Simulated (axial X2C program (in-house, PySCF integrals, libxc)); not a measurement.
**A two-component session on HgI: EOM-IP-CCSD levels**

Aim: EOM-IP-CCSD levels of HgI, with spin–orbit coupling in the Hamiltonian from the start.

Computed with an in-house X2C program for linear molecules on PySCF integrals. Level: two-component X2C with atomic mean-field terms, Hg dyall-acv3z, I dyall-acv3z.

All values are calculated.

### 1 The job

File task.json:

```json
{
 "zs": [
  80,
  53
 ],
 "q": 0,
 "bas": [
  "dyall-acv3z",
  "dyall-acv3z"
 ],
 "r0": 2.66,
 "eom": "ip",
 "rq": -1,
 "thr": -2.0,
 "nmax": 95,
 "grid": [
  1,
  0.96,
  1.045,
  0.92,
  1.09,
  1.15
 ]
}
```

Keys: zs atomic numbers; q charge; bas basis sets; r0 starting distance in Å; eom kind of EOM run; thr threshold in hartree for freezing inner shells (an s shell follows its p shell); nmax most natural virtual spinors; grid distances as factors.

On the command line:

```bash
$ python soeom.py task.json out
```

Nuclei are Gaussian, cores are contracted, and the Gaunt term is on.

### 2 EOM-IP-CCSD at 3.274 Å

Reference: the closed shell HgI⁻; 20 electrons correlated, 82 virtual spinors; roots sought by Ω: 1/2: 4, 3/2: 3, 5/2: 1.

Output:

```text
two-component X2C + atomic mean field  HF
basis functions 327  fitting functions 1581  grid points 5806
iter        total energy     max residual
   1     -26733.424085729     1.33e+00
   2     -26733.475062088     1.76e-02
   3     -26733.476432113     6.59e-02
   4     -26733.477195570     9.03e-03
   5     -26733.477224029     9.89e-04
   6     -26733.477229253     1.59e-03
   7     -26733.477229781     1.10e-04
   8     -26733.477229841     1.56e-04
   9     -26733.477229851     2.49e-05
  10     -26733.477229852     3.53e-06
  11     -26733.477229852     2.52e-06
  12     -26733.477229852     3.22e-07
converged
one-electron -38015.21223535  Coulomb 11172.12456201  exact exchange -552.88656127  xc functional 0.00000000  nuclear repulsion 685.31196527  atomic mean-field constant -22.81496051
correlated 20  virtual 384  natural virtual 82  E(MP2) -0.604405546  MP2 remainder -0.100186690
iter   CCSD correlation   residual
   1     -0.475887828   1.41e-01
   2     -0.489212819   4.28e-02
   3     -0.490535915   1.45e-02
   4     -0.490534111   2.98e-03
   5     -0.490559570   1.02e-03
   6     -0.490558416   3.19e-04
   7     -0.490557439   1.17e-04
   8     -0.490558677   4.46e-05
   9     -0.490558027   1.62e-05
  10     -0.490558191   4.32e-06
  11     -0.490558114   1.45e-06
  12     -0.490558127   4.68e-07
(T) -0.012696527  T1 0.0190  D1 0.0534  max T2 0.054
EOM-IP-CCSD roots
2*Omega      energy/Eh   energy/eV  one-particle weight
    1       0.11711187      3.1868      0.948
    1       0.15780599      4.2941      0.939
    1       0.22235299      6.0505      0.936
    1       0.37110150     10.0982      0.878
    3       0.13018370      3.5425      0.942
    3       0.37231959     10.1313      0.886
    3       0.39582533     10.7710      0.000
    5       0.37744805     10.2709      0.920
```

T1 in the output is the amplitude norm over the root of the electron number; divide by √2 for the Lee–Taylor value.

```csv
Ω,vertical IE (eV),above lowest (cm⁻¹),spinor,weight
1/2,3.187,0,"56% I pσ, 14% Hg sσ, 13% I pπ",0.95
3/2,3.542,2870,96% I pπ,0.94
1/2,4.294,8930,"82% I pπ, 7% I pσ",0.94
1/2,6.051,23100,"66% Hg sσ, 28% I pσ",0.94
1/2,10.098,55740,"58% Hg dσ, 40% Hg dπ",0.88
3/2,10.131,56010,"82% Hg dπ, 17% Hg dδ",0.89
5/2,10.271,57140,100% Hg dδ,0.92
```

It took 16 s on 1 thread of Arm Neoverse V2, shared host; peak memory 1.3 GiB.

### 3 EOM-IP-CCSD at 3.143 Å

```csv
Ω,vertical IE (eV),above lowest (cm⁻¹),spinor,weight
1/2,3.108,0,"52% I pσ, 19% Hg sσ, 14% Hg pσ",0.95
3/2,3.624,4170,95% I pπ,0.94
1/2,4.335,9900,85% I pπ,0.94
1/2,6.036,23620,"59% Hg sσ, 35% I pσ",0.93
1/2,9.870,54540,"58% Hg dσ, 41% Hg dπ",0.87
3/2,9.898,54770,"82% Hg dπ, 17% Hg dδ",0.88
5/2,10.043,55940,100% Hg dδ,0.92
```

Wall time 21 s (1 thread of Arm Neoverse V2, shared host); peak memory 1.4 GiB.

### 4 EOM-IP-CCSD at 3.421 Å

```csv
Ω,vertical IE (eV),above lowest (cm⁻¹),spinor,weight
1/2,3.234,0,"60% I pσ, 18% I pπ, 9% Hg sσ",0.95
3/2,3.463,1850,97% I pπ,0.94
1/2,4.259,8270,"78% I pπ, 12% I pσ",0.94
1/2,6.110,23200,"74% Hg sσ, 21% I pσ",0.94
1/2,10.373,57580,"59% Hg dσ, 40% Hg dπ",0.87
3/2,10.403,57820,"82% Hg dπ, 18% Hg dδ",0.89
5/2,10.534,58880,100% Hg dδ,0.92
```

Run time: 19 s. Hardware: 1 thread of Arm Neoverse V2, shared host; peak memory 1.4 GiB.

### 5 EOM-IP-CCSD at 3.012 Å

```csv
Ω,vertical IE (eV),above lowest (cm⁻¹),spinor,weight
1/2,2.999,0,"46% I pσ, 24% Hg sσ, 17% Hg pσ",0.95
3/2,3.731,5900,94% I pπ,0.94
1/2,4.404,11330,87% I pπ,0.94
1/2,6.082,24860,"52% Hg sσ, 41% I pσ",0.92
1/2,9.697,54020,"55% Hg dσ, 42% Hg dπ",0.84
3/2,9.714,54160,"82% Hg dπ, 17% Hg dδ",0.87
5/2,9.861,55350,100% Hg dδ,0.92
```

It took 21 s on 1 thread of Arm Neoverse V2, shared host; peak memory 1.4 GiB.

### 6 Outcome

| quantity | value |
| --- | --- |
| lowest root at 3.274 Å | Ω = 1/2, 3.187 eV |
| next root | Ω = 3/2, about 2870 cm⁻¹ higher |
| T1 of the reference | 0.013 |

The first ionisation of HgI⁻ costs 3.19 eV and empties a spinor of 56% I pσ, 14% Hg sσ, 13% I pπ. Errors of 0.1 to 0.3 eV are usual at this size, and roots led by higher excitations are left out, so the list is incomplete, and low states of that kind can be missing.
